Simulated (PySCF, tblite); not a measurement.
# Cl₆H₁₃In₁₀N₅S₁₂ (-2): electronic excitations, part 2 of 2

tblite 0.8.0 and PySCF 2.14.0. Atoms count from 0.

### Step 4. Electronic excitations: TDA PBE0/def2-SVP

Job settings and geometry (Å):

```
{"job": {"kind": "uv", "basis": "def2-SVP", "grid": 1, "kgrid": 0, "vcut": 1.5, "nstates": 6, "ntriplets": 2, "tda": true, "delta": [], "pop": true, "xc": "PBE0"}, "charge": -2, "multiplicity": 1}
In     1.017060    -2.859870    -1.441050
In    -2.573904    -2.693560    -1.909384
In     2.864017    -1.392668     1.408300
In    -0.812863    -1.580034     0.825647
In     1.177654     3.620007    -1.772327
In     3.125465     0.639573    -1.314338
In    -0.581787     0.442436    -1.622845
In     1.129816     1.474516     0.904178
In    -2.516831     1.533017     1.302471
In     0.014934     0.011882     4.166042
Cl     2.707106    -1.506791    -2.478194
N     -0.754518    -1.680752    -1.499196
N      1.108504    -2.571328     0.728814
Cl    -2.831330    -2.919441     0.559767
N      2.987667     0.560241     0.788546
Cl    -1.114542    -1.978007     3.221562
N     -0.758603     0.499062     0.701235
Cl     1.403440     3.897470     0.660448
N      1.173014     1.537372    -1.488848
Cl     1.068741     2.014436     3.311966
Cl    -2.155239     1.206900     3.743252
H      1.116337    -3.472062     1.212725
S     -4.677191     0.491777     1.003491
H     -4.324831    -0.263785    -0.031194
S      1.345875    -5.107247    -2.186210
H      0.063412    -5.337949    -2.412369
S     -2.490292    -4.990670    -2.666793
H     -3.774334    -4.895588    -2.948328
S     -2.600237     1.537201    -2.374330
H     -2.031221     2.726773    -2.560631
S      5.176251     1.328100    -2.340483
H      4.986469     2.605644    -2.055668
S      2.335125    -1.199724     3.920678
H      1.830610    -2.425953     4.059124
S      3.131097     4.551169    -2.849018
H      2.474916     5.686470    -3.000135
S      4.783218    -2.799588     1.012649
H      5.316444    -1.893551     0.205303
S     -0.790931     4.902558    -2.353981
H     -1.308925     4.756244    -1.138945
S     -0.168134    -0.126427     6.567408
H     -1.484942    -0.033115     6.508061
S     -2.434735     3.938529     1.036538
H     -3.448642     3.868890     0.184488
S     -4.554102    -1.669883    -2.823566
H     -4.150897    -0.412374    -2.764405
```

Level: TDA PBE0/def2-SVP, vertical, gas phase, core orbitals frozen in the response, virtual orbitals cut by energy.

The log of the run:

```text
start: PBE on a coarse grid of 231250 points
cycle   1  E = -9497.6898070236  dE =  1.399e+00  |g| = 2.459e+01  |ddm| = 6.118e+01
cycle   2  E = -6774.1186230312  dE =  2.724e+03  |g| = 4.149e+01  |ddm| = 2.598e+02
cycle   3  E = -9100.5111484205  dE = -2.326e+03  |g| = 3.037e+01  |ddm| = 2.871e+02
cycle   4  E = -8981.1059202131  dE =  1.194e+02  |g| = 3.242e+01  |ddm| = 1.994e+02
cycle   5  E = -9355.8867266632  dE = -3.748e+02  |g| = 2.440e+01  |ddm| = 1.823e+02
cycle   6  E = -9632.7477077512  dE = -2.769e+02  |g| = 1.147e+01  |ddm| = 1.017e+02
cycle   7  E = -8523.3989575989  dE =  1.109e+03  |g| = 4.168e+01  |ddm| = 2.397e+02
cycle   8  E = -9394.3334538192  dE = -8.709e+02  |g| = 2.391e+01  |ddm| = 2.034e+02
cycle   9  E = -9668.1736706020  dE = -2.738e+02  |g| = 9.467e+00  |ddm| = 5.840e+01
cycle  10  E = -9658.0321404761  dE =  1.014e+01  |g| = 1.141e+01  |ddm| = 2.812e+01
cycle  11  E = -9404.3788184032  dE =  2.537e+02  |g| = 2.417e+01  |ddm| = 7.475e+01
cycle  12  E = -9709.1954987636  dE = -3.048e+02  |g| = 4.565e+00  |ddm| = 7.145e+01
cycle  13  E = -9685.6919024124  dE =  2.350e+01  |g| = 8.417e+00  |ddm| = 1.816e+01
cycle  14  E = -9711.3370315815  dE = -2.565e+01  |g| = 3.562e+00  |ddm| = 1.563e+01
cycle  15  E = -9703.5571491627  dE =  7.780e+00  |g| = 5.346e+00  |ddm| = 1.321e+01
cycle  16  E = -9717.0775775168  dE = -1.352e+01  |g| = 1.158e+00  |ddm| = 9.725e+00
cycle  17  E = -9714.3889788208  dE =  2.689e+00  |g| = 2.633e+00  |ddm| = 5.982e+00
cycle  18  E = -9717.4384157290  dE = -3.049e+00  |g| = 3.913e-01  |ddm| = 5.499e+00
cycle  19  E = -9717.4152769010  dE =  2.314e-02  |g| = 5.299e-01  |ddm| = 1.280e+00
cycle  20  E = -9717.4730312240  dE = -5.775e-02  |g| = 2.555e-01  |ddm| = 8.273e-01
cycle  21  E = -9717.4887132135  dE = -1.568e-02  |g| = 9.439e-02  |ddm| = 3.893e-01
cycle  22  E = -9717.4905866886  dE = -1.873e-03  |g| = 4.460e-02  |ddm| = 1.442e-01
cycle  23  E = -9717.4908582819  dE = -2.716e-04  |g| = 3.273e-02  |ddm| = 8.007e-02
cycle  24  E = -9717.4910839133  dE = -2.256e-04  |g| = 1.322e-02  |ddm| = 4.796e-02
cycle  25  E = -9717.4911216998  dE = -3.779e-05  |g| = 5.594e-03  |ddm| = 2.298e-02
final grid: 231250 points
cycle  26  E = -9718.1529698294  dE = -3.336e-02  |g| = 7.761e-02  |ddm| = 9.406e-01
cycle  27  E = -9718.1516878631  dE =  1.282e-03  |g| = 9.909e-02  |ddm| = 2.294e-01
cycle  28  E = -9718.1535445408  dE = -1.857e-03  |g| = 5.405e-02  |ddm| = 1.665e-01
cycle  29  E = -9718.1542191446  dE = -6.746e-04  |g| = 1.203e-02  |ddm| = 6.407e-02
cycle  30  E = -9718.1542563953  dE = -3.725e-05  |g| = 4.210e-03  |ddm| = 1.662e-02
cycle  31  E = -9718.1542569173  dE = -5.220e-07  |g| = 2.708e-03  |ddm| = 7.057e-03
cycle  32  E = -9718.1542625778  dE = -5.661e-06  |g| = 4.755e-04  |ddm| = 3.496e-03
cycle  33  E = -9718.1542589089  dE =  3.669e-06  |g| = 2.260e-04  |ddm| = 6.870e-04
cycle  34  E = -9718.1542561273  dE =  2.782e-06  |g| = 5.457e-05  |ddm| = 3.169e-04
converged SCF energy = -9718.1542561273

Static polarisability (au): isotropic 611.956, principal 580.982 622.090 632.795

Singlet excitations
state   eV       nm        f      main configurations
  1   3.2034    387.0   0.04069   H->L 0.98
  2   3.5626    348.0   0.02351   H->L+1 0.83, H-1->L 0.11
  3   3.6574    339.0   0.03220   H-1->L 0.60, H-2->L 0.23, H->L+1 0.10
  4   3.7451    331.1   0.03400   H-2->L 0.46, H-3->L 0.28, H-1->L 0.13
  5   3.8307    323.7   0.01579   H-3->L 0.55, H-2->L 0.22, H-1->L 0.11
  6   3.9411    314.6   0.03388   H-4->L 0.76, H-1->L+1 0.11

Triplet excitations (Tamm-Dancoff, eV): 2.8871 3.4155
```

It took 3.9 min on 8 threads of Arm Neoverse V1, shared host; peak memory 7.6 GiB.

Frontier orbitals and where they lie:

```
orbital     eV                         atoms
 HOMO−4  -2.35   S42 24 %, S30 23 %, N14 9 %
 HOMO−3  -2.30  S22 17 %, N11 13 %, N14 12 %
 HOMO−2  -2.17   S22 30 %, S28 27 %, N16 9 %
 HOMO−1  -2.15  N18 26 %, S22 24 %, N16 13 %
   HOMO  -1.66   N14 49 %, N18 20 %, In2 5 %
   LUMO   2.30    In9 25 %, S32 7 %, S40 6 %
 LUMO+1   2.68   In9 20 %, In0 6 %, Cl15 5 %
 LUMO+2   3.52    In1 12 %, In0 8 %, N11 7 %
 LUMO+3   3.70    In6 10 %, In4 9 %, In3 7 %
```

With each of the 6 states as a Gaussian band of 0.4 eV half-width at 1/e, the curve within the window shown has maxima at 334 nm (ε 5,400) L/(mol cm). Beyond the last state computed it falls off for lack of states. The curve at chosen wavelengths:

nm, ε (L/mol/cm) and a bar:
```
      292       1511 ########
      299       2354 #############
      307       3406 ###################
      314       4252 ########################
      321       4898 ###########################
      329       5306 ##############################
      336       5368 ##############################
      343       5206 #############################
      351       4835 ###########################
      358       4427 #########################
      365       3995 ######################
      373       3512 ###################
      380       3112 #################
      387       2737 ###############
      394       2385 #############
      402       2010 ###########
      409       1708 #########
      416       1430 #######
      424       1147 ######
      431        930 ####
      438        744 ###
      446        567 ##
      453        440 #
      460        338 #
      468        247 
      475        185
```

Ground-state properties from the same run:

```
           property  computed
polarisability (Å³)     90.68
 HOMO–LUMO gap (eV)      3.96
      −ε(HOMO) (eV)      1.66
```

### Step 5. Results

This closing draws on all 2 parts.

| quantity | value |
| --- | --- |
| strongest single infrared mode (GFN2-xTB) | 453 cm⁻¹, 293 km/mol |
| zero-point energy (GFN2-xTB) | 85.5 kcal/mol |
| lowest singlet (PBE0/def2-SVP) | 3.20 eV (387 nm), f = 0.041 |
| lowest triplet | 2.89 eV |

What this shows: All 132 modes are real, so the xTB geometry is a minimum. The strongest single mode, at 453 cm⁻¹, is spread over several atoms, N11, N16, N14, N18 among them. Unscaled tight-binding wavenumbers are off by several per cent, some by more. Its intensities can rank the bands wrongly. The lowest singlet, at 3.20 eV, is HOMO→LUMO 0.98 and is weak. The lowest triplet lies 0.32 eV below the lowest singlet. Spin-orbit coupling, left out, mixes singlets and triplets in elements this heavy. The lowest singlet lies above −ε(HOMO); no detachment energy was computed, so the anion's states may not be bound.
